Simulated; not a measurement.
# Sn3C2: a trial structure relaxed

The task: take a trial cell of Sn3C2 to zero force and stress.

Computed with an electronic-structure code (DFT PBE, scalar-relativistic, plane waves, PAW, unless a step's input says otherwise).

### 1 Starting point

It takes space group Pm-3m (No. 221, cubic). Conventional cell: a = 4.812 Å, b = 4.812 Å, c = 4.812 Å, α = 90.00°, β = 90.00°, γ = 90.00°. Sn (site symmetry 4/mmm) has 6 C at 2.41 to 3.40 Å and 8 Sn at 3.40 Å as nearest neighbours. C (site symmetry m-3m) is surrounded by 6 Sn at 2.41 Å. Around C (site symmetry m-3m) lie 12 Sn at 3.40 Å.

As a file:

```cif
data_structure
_symmetry_space_group_name_H-M 'P 1'
_symmetry_Int_Tables_number 1
_cell_length_a 4.8123
_cell_length_b 4.8123
_cell_length_c 4.8123
_cell_angle_alpha 90.000
_cell_angle_beta 90.000
_cell_angle_gamma 90.000
_cell_volume 111.44
loop_
_atom_site_label
_atom_site_type_symbol
_atom_site_fract_x
_atom_site_fract_y
_atom_site_fract_z
_atom_site_occupancy
Sn1 Sn 0.00000 0.50000 0.50000 1
Sn2 Sn 0.50000 0.00000 0.50000 1
Sn3 Sn 0.50000 0.50000 0.00000 1
C1 C 0.50000 0.50000 0.50000 1
C2 C 0.00000 0.00000 0.00000 1
```

Recipe of the guess: random cell by space group and Wyckoff sites (Pm-3m, No. 221). Lengths come from tabulated atomic sizes and are only a guess.

### 2 Probe: one point on a coarse mesh

The input, input.yaml:

```yaml
crystal:
  lattice:
    - [4.81230502, 0.0, 0.0]
    - [0.0, 4.81230502, 0.0]
    - [0.0, 0.0, 4.81230502]
  atoms:
    - { symbol: Sn, position: [0.0, 0.5, 0.5] }
    - { symbol: Sn, position: [0.5, 0.0, 0.5] }
    - { symbol: Sn, position: [0.5, 0.5, 0.0] }
    - { symbol: C, position: [0.5, 0.5, 0.5] }
    - { symbol: C, position: [0.0, 0.0, 0.0] }
basis:
  ecutwfc: 420
kpoints:
  mp_grid: { grid: [4, 4, 4] }
hamiltonian:
  xc: pbe
scf:
  occupations: { method: gaussian, width: 0.1 }
  lower_state_search: "off"
output:
  forces: true
  stress: true
  eigenvalues: true
```

Started as:

```sh
$ dft run input.yaml --threads 1 --pin off --max-ram 2560MiB --backend cpu --events-out ev --progress --plain --runs-dir out
```

The program printed:

```text
[... 32 lines left out ...]
SCF 1 converged in 7 iterations: F = -18565.193178 eV  dr2 = 3.36e-9
SCF converged after 7 iterations
Free energy (F): -18565.193178 eV
Harris-Foulkes:  -18565.193178 eV  (|F-HF|=7.09e-10)
Internal energy: -18565.170125 eV  (E = F + TS)
E sigma→0 (E₀):  -18565.181652 eV
Entropy (-TS):   -0.023054 eV (-4.611 meV/atom)
Fermi energy:    8.304848 eV
--- Per-component energies (eV) ---
  E_band       = -321.864556
  E_kinetic    = 709.953467
  E_local      = -3195.439623  (includes V_loc(G=0)·N_el)
  E_nonlocal   = -41.890285
  E_hartree    = 1835.081654
  E_xc         = -1237.571894
  E_vxc        = -398.141107  (∫ρ·V_xc dr)
  E_paw        = -12599.061868  (= ΣΔE_a)
  E_vpaw       = -1066.510757  (= ΣTr[D̂ρ^β])
  E_aug_tail   = 0.000004  (compensation charges beyond the density's cutoff)
  E_ewald      = -4036.241580
  E_smearing   = -0.023054  (= −TS)
  E_closure    = 0.000000  (closes the sum)
  Σ components = -18565.193178   (vs F -18565.193178, Δ=0.00e0)
--- Forces (eV/Å), atoms counted from 1 ---
  atom   1  Sn     0.00000000     0.00000000     0.00000000
  atom   2  Sn     0.00000000    -0.00000000    -0.00000000
  atom   3  Sn    -0.00000000     0.00000000     0.00000000
  atom   4  C      0.00000000    -0.00000000    -0.00000000
  atom   5  C     -0.00000000     0.00000000    -0.00000000
  max |Σ_I F_I| component: 3.35e-29 eV/Å
--- Stress (GPa, compression-positive) ---
       -3.538388       0.000000       0.000000
        0.000000      -3.538388       0.000000
        0.000000       0.000000      -3.538388
  P = ⅓ Tr σ = -3.5384 GPa (-35.384 kbar)
--- Band table (eV; the first three rows and the last of 10) ---
  k-point 0: bands = ["-13.2137", "-13.1486", "-13.1486", "-13.1486", "-13.1410", "-13.1410", "-13.0739", "-13.0739", "-13.0739", "-13.0301", "-12.9733", "-12.9733", "-12.9327", "-12.9327", "-12.9327", "-4.0671", "-0.0720", "3.5542", "3.5542", "3.5542", "3.6739", "3.6739", "4.3845", "7.7364", "7.7364", "7.7364", "11.0884", "11.0884", "11.0884", "12.0136"]
  k-point 1: bands = ["-13.1814", "-13.1432", "-13.1395", "-13.1265", "-13.1234", "-13.1234", "-13.0793", "-13.0716", "-13.0716", "-13.0434", "-12.9983", "-12.9730", "-12.9642", "-12.9642", "-12.9328", "-3.8566", "-0.3902", "1.6902", "3.7815", "3.7815", "3.7981", "3.8081", "6.9401", "7.5572", "7.5572", "8.3662", "9.9450", "10.5001", "10.5001", "11.2896"]
  k-point 2: bands = ["-13.1390", "-13.1367", "-13.1333", "-13.1039", "-13.0937", "-13.0937", "-13.0858", "-13.0649", "-13.0391", "-13.0391", "-13.0381", "-13.0301", "-13.0301", "-12.9726", "-12.9327", "-3.5741", "-0.9525", "1.3430", "3.3932", "3.9382", "4.0611", "4.0611", "7.2227", "7.2227", "9.1538", "9.1637", "9.7327", "10.6470", "10.6470", "10.6863"]
  k-point 9: bands = ["-13.1344", "-13.1340", "-13.1340", "-13.1340", "-13.1125", "-13.1125", "-13.1125", "-13.0643", "-13.0643", "-12.9940", "-12.9940", "-12.9940", "-12.9749", "-12.9749", "-12.9749", "-2.8634", "0.0367", "0.9436", "0.9436", "0.9436", "4.9534", "4.9534", "4.9534", "10.1265", "10.1265", "10.1265", "10.4435", "10.4435", "10.4435", "11.6216"]
```

It took 3.4 s on 1 thread of AMD EPYC (Zen 3), shared host; peak memory 0.38 GiB.

From the probe: pressure -3.5 GPa, largest force 0.00 eV/Å, gap on this mesh none (metal). A guess like this is first relaxed loosely on the coarse mesh.

### 3 A loose first relaxation

input.yaml, as its differences from that of step 2:

```diff
@@ -24 +24,6 @@
   eigenvalues: true
+relax:
+  adjacent_minimum: "off"
+  f_tol: 0.04
+  max_steps: 70
+  cell: { stress_tol: 0.4 }
```

Started as:

```sh
$ dft run input.yaml --threads 1 --pin off --max-ram 2560MiB --backend cpu --events-out ev --progress --plain --runs-dir out
```

The program printed:

```text
Warning: RAYON_NUM_THREADS=1 ignored (pool sized by the plan → 1); use --threads N
Engine: dft, x86_64-unknown-linux-gnu
Pseudopotentials: kind: paw
Pseudopotential: Sn, paw, valence charge 14, recommended cutoff 420 eV (normal), Sn.paw
Pseudopotential: C, paw, valence charge 4, recommended cutoff 420 eV (normal), C.paw
Functional definition: PBE
  parameter kappa = 0.804
  parameter beta = 0.06672455060314922
  exchange = pbe_x(kappa = kappa, mu = beta*pi^2/3)
  correlation = pbe_c(beta = beta)
Crystal: 5 atoms, lattice volume = 111.445 Å³
Basis set: ecut = 420 eV, 2109 PW (Γ), exchange–correlation on 72×72×72 points (8 copies of the dense FFT grid, shifted against one another)
Bands: 30, of which v1, the nominal top of the filled ones, is band 25 counted from 1 (24 counted from 0)
Symmetry: 48 space group operations
Space group: Pm-3m (ITA 221), of the structure as read, at distance tolerance 4.8e-5 Å
k-points: 10 of 64
Non-local potential: Sn, projectors of the file, l = 0: 2, l = 1: 2, l = 2: 2, l = 3: 2
Non-local potential: C, projectors of the file, l = 0: 2, l = 1: 2, l = 2: 1
PAW form: soft (Blöchl's): semilocal exchange-correlation on the pseudo side does not see the compensation charge
PAW one-centre angular grid: Sn, 590 points (default); XC on 64 Gauss nodes
PAW one-centre angular grid: C, 110 points (default); XC on 64 Gauss nodes
Initial density: superposition of atomic densities (neutral atoms: chi_scale 0, normalization atom), corrected by the library's trained network
Initial wavefunctions: pseudopotential atomic-orbital guess
Functional: x = pbe(κ = 0.804, μ = 0.2195149727645171), c = pbe(β = 0.06672455060314922)
SCF iter   1: F=—  HF=-18565.203317 eV  |F-HF|=—  |Δ(HF+E_count)|=         —  Δρ=4.93e-3  dr2=4.89e-2  ethr=1.77e-3  ⟨swp⟩=6.3  Hψ=1271  notcnv=0
preconditioner: auto → Kerker (q_TF=auto, 2.387 Å⁻¹)  [metal: Δε(μ)=0.084 eV  Ē_g=16.585 eV  σ=0.100 eV  W_gap=0.44  n_scr=26 (ndim 8)  ℏωp=24.9 eV  f_vac=0.000  D(μ)=4.10/eV (n_scr^D=26)]
SCF iter   2: F=—  HF=-18565.194504 eV  |F-HF|=—  |Δ(HF+E_count)|=   8.81e-3  Δρ=2.28e-3  dr2=1.06e-2  ethr=9.78e-5  ⟨swp⟩=1.1  Hψ=382  notcnv=0
SCF iter   3: F=—  HF=-18565.193197 eV  |F-HF|=—  |Δ(HF+E_count)|=   1.31e-3  Δρ=4.41e-4  dr2=3.41e-4  ethr=2.12e-5  ⟨swp⟩=2.0  Hψ=368  notcnv=0
SCF iter   4: F=—  HF=-18565.193192 eV  |F-HF|=—  |Δ(HF+E_count)|=   5.05e-6  Δρ=2.00e-4  dr2=8.53e-5  ethr=6.82e-7  ⟨swp⟩=2.3  Hψ=469  notcnv=0
SCF iter   5: F=—  HF=-18565.193178 eV  |F-HF|=—  |Δ(HF+E_count)|=   1.41e-5  Δρ=5.49e-5  dr2=6.73e-6  ethr=1.71e-7  ⟨swp⟩=2.4  Hψ=382  notcnv=0
SCF iter   6: F=—  HF=-18565.193178 eV  |F-HF|=—  |Δ(HF+E_count)|=   4.51e-7  Δρ=1.63e-5  dr2=3.41e-7  ethr=1.35e-8  ⟨swp⟩=2.0  Hψ=350  notcnv=0
SCF iter   7: F=-18565.193178 eV  HF=-18565.193178 eV  |F-HF|=7.09e-10  |Δ(HF+E_count)|=   1.33e-7  Δρ=2.18e-6  dr2=3.36e-9  ethr=2.00e-10  ⟨swp⟩=7.5  Hψ=1201  notcnv=0
SCF 1 converged in 7 iterations: F = -18565.193178 eV  dr2 = 3.36e-9
relax step   1: F+E_penalty+E_count = -18565.19317836 eV  Δ(F+E_penalty+E_count) = +0.000e0 eV  max|allowed force component| = 5.408e-29 eV/Å  Δτ_max = 0.0000 Å  P = -3.538 GPa  Ω = 111.445 Å³  (7 SCF iters, dr2 threshold 1.00e-7 eV, accepted)
Crystal: 5 atoms, lattice volume = 100.559 Å³
Basis set: ecut = 420 eV, 1935 PW (Γ), exchange–correlation on 72×72×72 points (8 copies of the dense FFT grid, shifted against one another)
Initial density: handed on by an earlier stage of this run
Initial wavefunctions: those handed on with the density
iter 1 solved again at ethr=4.64e-4 eV; its pass at ethr=3.10e-3 eV (dr2=2.32e-1 eV) is discarded
SCF iter   1: F=—  HF=-18565.303952 eV  |F-HF|=—  |Δ(HF+E_count)|=         —  Δρ=1.11e-2  dr2=2.38e-1  ethr=4.64e-4  ⟨swp⟩=1.0  Hψ=1622  notcnv=0
preconditioner: auto → Kerker (q_TF=auto, 2.428 Å⁻¹)  [metal: Δε(μ)=0.038 eV  Ē_g=16.784 eV  σ=0.100 eV  W_gap=0.21  n_scr=26 (ndim 8)  ℏωp=26.2 eV  f_vac=0.000  D(μ)=4.27/eV (n_scr^D=32)]
SCF iter   2: F=—  HF=-18565.265121 eV  |F-HF|=—  |Δ(HF+E_count)|=   3.88e-2  Δρ=5.00e-3  dr2=5.75e-2  ethr=4.64e-4  ⟨swp⟩=2.0  Hψ=371  notcnv=0
SCF iter   3: F=—  HF=-18565.253256 eV  |F-HF|=—  |Δ(HF+E_count)|=   1.19e-2  Δρ=9.21e-4  dr2=1.05e-3  ethr=1.15e-4  ⟨swp⟩=2.1  Hψ=403  notcnv=0
SCF iter   4: F=—  HF=-18565.252980 eV  |F-HF|=—  |Δ(HF+E_count)|=   2.76e-4  Δρ=1.95e-4  dr2=1.07e-4  ethr=2.09e-6  ⟨swp⟩=2.0  Hψ=423  notcnv=0
SCF iter   5: F=—  HF=-18565.252940 eV  |F-HF|=—  |Δ(HF+E_count)|=   4.08e-5  Δρ=7.08e-5  dr2=9.00e-6  ethr=2.14e-7  ⟨swp⟩=2.9  Hψ=569  notcnv=0
SCF iter   6: F=—  HF=-18565.252939 eV  |F-HF|=—  |Δ(HF+E_count)|=   1.02e-6  Δρ=2.61e-5  dr2=1.09e-6  ethr=1.80e-8  ⟨swp⟩=2.0  Hψ=378  notcnv=0
SCF iter   7: F=-18565.252939 eV  HF=-18565.252939 eV  |F-HF|=9.39e-9  |Δ(HF+E_count)|=   9.01e-8  Δρ=4.81e-6  dr2=2.26e-8  ethr=1.00e-9  ⟨swp⟩=7.3  Hψ=1296  notcnv=0
SCF 2 converged in 7 iterations: F = -18565.252939 eV  dr2 = 2.26e-8
relax step   2: F+E_penalty+E_count = -18565.25293854 eV  Δ(F+E_penalty+E_count) = -5.976e-2 eV  max|allowed force component| = 8.428e-30 eV/Å  Δτ_max = 0.0000 Å  P = +2.630 GPa  Ω = 100.559 Å³  energy of the carried Pulay correction = +8.389e-3 eV  (7 SCF iters, dr2 threshold 5.00e-7 eV, accepted)
Crystal: 5 atoms, lattice volume = 104.928 Å³
Basis set: ecut = 420 eV, 2103 PW (Γ), exchange–correlation on 72×72×72 points (8 copies of the dense FFT grid, shifted against one another)
iter 1 solved again at ethr=9.42e-5 eV; its pass at ethr=3.10e-3 eV (dr2=4.71e-2 eV) is discarded
SCF iter   1: F=—  HF=-18565.290035 eV  |F-HF|=—  |Δ(HF+E_count)|=         —  Δρ=4.83e-3  dr2=4.81e-2  ethr=9.42e-5  ⟨swp⟩=1.0  Hψ=1608  notcnv=0
preconditioner: auto → Resta (q_TF=auto, 2.411 Å⁻¹)  ε∞=3.4  [insulator: Δε(μ)=0.112 eV  Ē_g=16.717 eV  σ=0.100 eV  W_gap=0.57  n_scr=26 (ndim 8)  ℏωp=25.6 eV  f_vac=0.000  D(μ)=4.00/eV (n_scr^D=26)  ε∞_Penn≈3.4]
SCF iter   2: F=—  HF=-18565.280630 eV  |F-HF|=—  |Δ(HF+E_count)|=   9.40e-3  Δρ=1.40e-3  dr2=4.63e-3  ethr=9.42e-5  ⟨swp⟩=2.0  Hψ=374  notcnv=0
preconditioner: auto → Kerker (q_TF=auto, 2.411 Å⁻¹)  [metal: Δε(μ)=0.093 eV  Ē_g=16.704 eV  σ=0.100 eV  W_gap=0.49  n_scr=26 (ndim 8)  ℏωp=25.6 eV  f_vac=0.000  D(μ)=4.12/eV (n_scr^D=32)]
SCF iter   3: F=—  HF=-18565.279695 eV  |F-HF|=—  |Δ(HF+E_count)|=   9.35e-4  Δρ=2.99e-4  dr2=7.68e-5  ethr=9.26e-6  ⟨swp⟩=1.9  Hψ=373  notcnv=0
SCF iter   4: F=—  HF=-18565.279666 eV  |F-HF|=—  |Δ(HF+E_count)|=   2.91e-5  Δρ=5.71e-5  dr2=6.36e-6  ethr=1.54e-7  ⟨swp⟩=2.0  Hψ=398  notcnv=0
iter 5 did not close the SCF: its close was put off for the readings that it lacked (scf_convergence_deferred on its scf_iter line)
SCF iter   5: F=-18565.279665 eV  HF=-18565.279665 eV  |F-HF|=3.42e-8  |Δ(HF+E_count)|=   1.16e-6  Δρ=1.58e-5  dr2=3.14e-7  ethr=1.27e-8  ⟨swp⟩=2.9  Hψ=574  notcnv=0
SCF iter   6: F=-18565.279665 eV  HF=-18565.279665 eV  |F-HF|=1.07e-8  |Δ(HF+E_count)|=   6.41e-8  Δρ=4.63e-6  dr2=3.05e-8  ethr=6.27e-10  ⟨swp⟩=4.2  Hψ=1222  notcnv=0
SCF 3 converged in 6 iterations: F = -18565.279665 eV  dr2 = 3.05e-8
relax step   3: F+E_penalty+E_count = -18565.27966491 eV  Δ(F+E_penalty+E_count) = -2.673e-2 eV  max|allowed force component| = 2.275e-29 eV/Å  Δτ_max = 0.0000 Å  P = -0.293 GPa  Ω = 104.928 Å³  energy of the carried Pulay correction = +4.920e-3 eV  (6 SCF iters, dr2 threshold 5.00e-7 eV, accepted)
Basis set: ecut = 420 eV, 2103 PW (Γ), exchange–correlation on 64×64×64 points (8 copies of the dense FFT grid, shifted against one another)
Initial wavefunctions: pseudopotential atomic-orbital guess (no wavefunctions were taken with the density)
iter 1 solved again at ethr=5.51e-7 eV; its pass at ethr=3.10e-3 eV (dr2=2.75e-4 eV) is discarded
SCF iter   1: F=—  HF=-18565.275348 eV  |F-HF|=—  |Δ(HF+E_count)|=         —  Δρ=1.22e-4  dr2=3.56e-6  ethr=5.51e-7  ⟨swp⟩=2.9  Hψ=1968  notcnv=0
preconditioner: auto → Kerker (q_TF=auto, 2.411 Å⁻¹)  [metal: Δε(μ)=0.085 eV  Ē_g=16.700 eV  σ=0.100 eV  W_gap=0.45  n_scr=26 (ndim 8)  ℏωp=25.6 eV  f_vac=0.000  D(μ)=4.18/eV (n_scr^D=32)]
SCF iter   2: F=—  HF=-18565.275416 eV  |F-HF|=—  |Δ(HF+E_count)|=   6.79e-5  Δρ=6.39e-5  dr2=6.95e-7  ethr=7.12e-9  ⟨swp⟩=2.5  Hψ=526  notcnv=0
SCF iter   3: F=—  HF=-18565.275418 eV  |F-HF|=—  |Δ(HF+E_count)|=   2.68e-6  Δρ=1.07e-5  dr2=4.01e-8  ethr=1.39e-9  ⟨swp⟩=2.0  Hψ=400  notcnv=0
iter 4 did not close the SCF: its close was put off for the readings that it lacked (scf_convergence_deferred on its scf_iter line)
SCF iter   4: F=-18565.275419 eV  HF=-18565.275419 eV  |F-HF|=1.70e-9  |Δ(HF+E_count)|=   6.77e-8  Δρ=1.26e-6  dr2=2.56e-9  ethr=8.03e-11  ⟨swp⟩=2.3  Hψ=466  notcnv=0
iter 5 did not close the SCF: its close was put off for the readings that it lacked (scf_convergence_deferred on its scf_iter line)
SCF iter   5: F=-18565.275419 eV  HF=-18565.275419 eV  |F-HF|=2.11e-10  |Δ(HF+E_count)|=  3.71e-10  Δρ=4.32e-7  dr2=3.36e-10  ethr=5.13e-12  ⟨swp⟩=2.7  Hψ=531  notcnv=0
SCF iter   6: F=-18565.275419 eV  HF=-18565.275419 eV  |F-HF|=2.91e-11  |Δ(HF+E_count)|=  7.64e-11  Δρ=1.91e-7  dr2=7.64e-11  ethr=1.00e-12  ⟨swp⟩=2.7  Hψ=1061  notcnv=0
SCF 4 converged in 6 iterations: F = -18565.275419 eV  dr2 = 7.64e-11
relax step   4: F+E_penalty+E_count = -18565.27541852 eV  Δ(F+E_penalty+E_count) = +4.246e-3 eV  max|allowed force component| = 2.083e-29 eV/Å  Δτ_max = 0.0000 Å  P = -0.329 GPa  Ω = 104.928 Å³  stress off target by 3.29e-1 GPa  SCF on the basis re-selected at this cell (its energy is not comparable with the rows above)  (6 SCF iters)
basis re-selected at this cell: Δ(F+E_penalty+E_count) = +4.246e-3 eV, ΔP = -0.036 GPa vs the last step (what re-selecting the basis moved, of the pressure what is left beyond the Pulay correction that the steps carried, after the strain that the cell walked since its last selection, with what the two solves' SCF thresholds leave and, on support functions, any second-order correction that the steps lacked; it is no measure of the basis error at this ecutwfc). The dense FFT grid was sized anew with the basis: this SCF ran on 32×32×32 points, the steps before it on 36×36×36, so part of this shift can come from that change (see relax.cell in the input reference). This SCF's stress stands 3.29e-1 GPa from its target on what of the cell is left free (relax.cell.stress_tol is 4.00e-1 GPa) and its largest allowed force component is 2.08e-29 eV/Å (relax.f_tol is 4.00e-2 eV/Å): within both
SCF converged after 6 iterations
Free energy (F): -18565.275419 eV
Harris-Foulkes:  -18565.275419 eV  (|F-HF|=2.91e-11)
Internal energy: -18565.254508 eV  (E = F + TS)
E sigma→0 (E₀):  -18565.264963 eV
Entropy (-TS):   -0.020910 eV (-4.182 meV/atom)
Fermi energy:    9.110755 eV
--- Per-component energies (eV) ---
  E_band       = -285.289522
  E_kinetic    = 714.357737
  E_local      = -3071.700847  (includes V_loc(G=0)·N_el)
  E_nonlocal   = -41.517431
  E_hartree    = 1790.935273
  E_xc         = -1239.231448
  E_vxc        = -400.468493  (∫ρ·V_xc dr)
  E_paw        = -12599.973837  (= ΣΔE_a)
  E_vpaw       = -1067.831318  (= ΣTr[D̂ρ^β])
  E_aug_tail   = 0.000004  (compensation charges beyond the density's cutoff)
  E_ewald      = -4118.123959
  E_smearing   = -0.020910  (= −TS)
  E_closure    = -0.000000  (closes the sum)
  Σ components = -18565.275419   (vs F -18565.275419, Δ=0.00e0)
--- Forces (eV/Å), atoms counted from 1 ---
  atom   1  Sn     0.00000000    -0.00000000     0.00000000
  atom   2  Sn    -0.00000000     0.00000000     0.00000000
  atom   3  Sn     0.00000000    -0.00000000     0.00000000
  atom   4  C      0.00000000     0.00000000     0.00000000
  atom   5  C     -0.00000000     0.00000000    -0.00000000
  max |Σ_I F_I| component: 2.94e-29 eV/Å
--- Stress (GPa, compression-positive) ---
       -0.328523      -0.000000       0.000000
       -0.000000      -0.328523       0.000000
        0.000000       0.000000      -0.328523
  P = ⅓ Tr σ = -0.3285 GPa (-3.285 kbar)
--- Band table (eV; the first three rows and the last of 10) ---
  k-point 0: bands = ["-12.4906", "-12.3884", "-12.3884", "-12.3884", "-12.3613", "-12.3613", "-12.2825", "-12.2825", "-12.2825", "-12.2252", "-12.1852", "-12.1852", "-12.1278", "-12.1278", "-12.1278", "-3.6741", "0.6276", "4.0319", "4.0319", "4.0319", "4.5657", "4.5657", "5.3916", "8.4132", "8.4132", "8.4132", "12.0121", "12.0121", "12.0121", "13.0112"]
  k-point 1: bands = ["-12.4498", "-12.3827", "-12.3593", "-12.3561", "-12.3561", "-12.3435", "-12.2882", "-12.2816", "-12.2816", "-12.2414", "-12.2167", "-12.1848", "-12.1663", "-12.1663", "-12.1277", "-3.4493", "0.2186", "2.3563", "4.2778", "4.2778", "4.6898", "4.7111", "7.7959", "8.2228", "8.2228", "9.1595", "10.7592", "11.3685", "11.3685", "12.2880"]
  k-point 2: bands = ["-12.3906", "-12.3761", "-12.3570", "-12.3157", "-12.3077", "-12.3077", "-12.2947", "-12.2677", "-12.2669", "-12.2580", "-12.2580", "-12.2435", "-12.2435", "-12.1843", "-12.1277", "-3.1427", "-0.4503", "2.0791", "4.1996", "4.5812", "4.5812", "4.8789", "7.8648", "7.8648", "9.9055", "10.0516", "10.6101", "11.5176", "11.5176", "11.5868"]
  k-point 9: bands = ["-12.3564", "-12.3564", "-12.3564", "-12.3557", "-12.3539", "-12.3539", "-12.3539", "-12.2680", "-12.2680", "-12.2081", "-12.2081", "-12.2081", "-12.1737", "-12.1737", "-12.1737", "-2.4159", "0.7386", "1.5598", "1.5598", "1.5598", "5.4608", "5.4608", "5.4608", "11.1001", "11.1001", "11.1001", "11.3388", "11.3388", "11.3388", "12.6922"]
--- Relaxed structure (3 steps of the walk, 3 accepted, 1 SCFs on fresh bases) ---
  F+E_penalty+E_count = -18565.27541852 eV   max|allowed force component| = 2.083e-29 eV/Å   (the final SCF, on the basis selected at the relaxed cell)
  cell:  # Å, volume = 104.9283 Å³
    - [4.716619948841681, 1.2037062152420226e-33, -1.79753461476142e-33]
    - [1.2037062152420226e-33, 4.716619948841681, 2.5679065925163143e-34]
    - [-1.2839532962581571e-33, 0.0, 4.716619948841681]
  atoms:
    - { symbol: Sn, position: [-8.754581714689277e-36, 0.5, 0.5] }
    - { symbol: Sn, position: [0.5, 2.157379065425671e-36, 0.5] }
    - { symbol: Sn, position: [0.5, 0.5, 2.0844242180373336e-37] }
    - { symbol: C, position: [0.5, 0.5, 0.5] }
    - { symbol: C, position: [2.1886454286247492e-35, -6.649313254707073e-36, -6.253272653312193e-37] }
```

Run time: 17 s. Hardware: 1 thread of AMD EPYC (Zen 3), shared host; peak memory 0.4 GiB.

The steps of the relaxation:

| step | E - E(step 1) (eV/cell) | largest force component (eV/Å) | pressure (GPa) | volume (Å³) |
| --- | --- | --- | --- | --- |
| 1 | 0.0000 | 0.0000 | -3.54 | 111.44 |
| 2 | -0.0598 | 0.0000 | 2.63 | 100.56 |
| 3 | -0.0865 | 0.0000 | -0.29 | 104.93 |
| 4 | -0.0822 | 0.0000 | -0.33 | 104.93 |

Step 1 is the start. Step 4 repeats the geometry before it on a plane-wave basis chosen anew for that cell, so its energy need not be comparable with the rows above.

|  | before | after | change |
| --- | --- | --- | --- |
| a (Å) | 4.812 | 4.717 | -2.0 % |
| b (Å) | 4.812 | 4.717 | -2.0 % |
| c (Å) | 4.812 | 4.717 | -2.0 % |
| volume (Å³/atom) | 22.29 | 20.99 | -5.8 % |
| shortest distance (Å) | 2.406 | 2.358 | -2.0 % |
| space group (0.01 Å) | Pm-3m | Pm-3m | same |

The run keeps the 48 symmetry operations of the start, so it could not have lowered the symmetry.

[end of part 1 of 2]
